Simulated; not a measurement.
# NaNb2O4: what a guessed cell relaxes into

Where does this trial cell of NaNb2O4 go when cell and atoms are let free?

Computed with an electronic-structure code (DFT PBE, scalar-relativistic, plane waves, PAW, unless a step's input says otherwise).

1 further run of the same task is left out (set aside as unsound or not needed).

**1. The starting structure**

The structure is tetragonal, space group P4/mmm (No. 123). Conventional cell: a = 4.708 Å, b = 4.708 Å, c = 4.001 Å, α = 90.00°, β = 90.00°, γ = 90.00°. Na (site symmetry 4/mmm) is surrounded by 4 O at 1.54 Å. Nb (site symmetry 4mm) has 2 Nb at 1.90 to 2.10 Å in its first shell of neighbours. O (site symmetry m2m) is surrounded by 1 Na at 1.54 Å and 1 O at 1.64 Å.

Structure file:

```cif
data_structure
_symmetry_space_group_name_H-M 'P 1'
_symmetry_Int_Tables_number 1
_cell_length_a 4.7084
_cell_length_b 4.7084
_cell_length_c 4.0009
_cell_angle_alpha 90.000
_cell_angle_beta 90.000
_cell_angle_gamma 90.000
_cell_volume 88.70
loop_
_atom_site_label
_atom_site_type_symbol
_atom_site_fract_x
_atom_site_fract_y
_atom_site_fract_z
_atom_site_occupancy
Na1 Na 0.00000 0.00000 0.00000 1
Nb1 Nb 0.50000 0.50000 0.76209 1
Nb2 Nb 0.50000 0.50000 0.23791 1
O1 O 0.32630 0.00000 0.00000 1
O2 O 0.67370 0.00000 0.00000 1
O3 O 0.00000 0.67370 0.00000 1
O4 O 0.00000 0.32630 0.00000 1
```

Recipe of the guess: random cell by space group and Wyckoff sites (P4/mmm, No. 123). Its size is a rough estimate.

**2. A first look at the guess**

input.yaml reads:

```yaml
crystal:
  lattice:
    - [4.70839528, 0.0, 0.0]
    - [0.0, 4.70839528, 0.0]
    - [0.0, 0.0, 4.0009471]
  atoms:
    - { symbol: Na, position: [0.0, 0.0, 0.0] }
    - { symbol: Nb, position: [0.5, 0.5, 0.76208829] }
    - { symbol: Nb, position: [0.5, 0.5, 0.23791171] }
    - { symbol: O, position: [0.32630466, 0.0, 0.0] }
    - { symbol: O, position: [0.67369534, 0.0, 0.0] }
    - { symbol: O, position: [0.0, 0.67369534, 0.0] }
    - { symbol: O, position: [0.0, 0.32630466, 0.0] }
basis:
  ecutwfc: 420
kpoints:
  mp_grid: { grid: [4, 4, 4] }
hamiltonian:
  xc: pbe
scf:
  occupations: { method: gaussian, width: 0.1 }
  lower_state_search: "off"
output:
  forces: true
  stress: true
  eigenvalues: true
```

The run is started by

```
dft run input.yaml --threads 1 --pin off --max-ram 2560MiB --backend cpu --events-out ev --progress --plain --runs-dir out
```

What it wrote (excerpt; [...] marks lines left out):

```text
[...]
SCF converged after 10 iterations
Free energy (F): -12833.123638 eV
[...]
E sigma→0 (E₀):  -12833.105808 eV
Entropy (-TS):   -0.035660 eV (-5.094 meV/atom)
Fermi energy:    10.823502 eV
[...]
--- Forces (eV/Å), atoms counted from 1 ---
  atom   1  Na     0.00000000    -0.00000000     0.00000000
  atom   2  Nb     0.00000000     0.00000000    -6.41347498
  atom   3  Nb     0.00000000     0.00000000     6.41347498
  atom   4  O     16.47006352     0.00000000     0.00000000
  atom   5  O    -16.47006352     0.00000000     0.00000000
  atom   6  O      0.00000000   -16.47006352     0.00000000
  atom   7  O      0.00000000    16.47006352     0.00000000
[...]
--- Stress (GPa, compression-positive) ---
       65.455677       0.000000       0.000000
        0.000000      65.455677       0.000000
        0.000000       0.000000      88.680716
  P = ⅓ Tr σ = 73.1974 GPa (731.974 kbar)
--- Band table (eV; the first three rows and the last of 18) ---
[...]
```

It took 7.1 s on 1 thread of Intel Xeon at 2.50GHz (Skylake/Cascade Lake), shared host; peak memory 0.38 GiB.

From the probe: pressure 73.2 GPa, largest force 16.47 eV/Å, gap on this mesh none (metal). A guess like this is first relaxed loosely on the coarse mesh.

(Continued in part 2 of 3.)
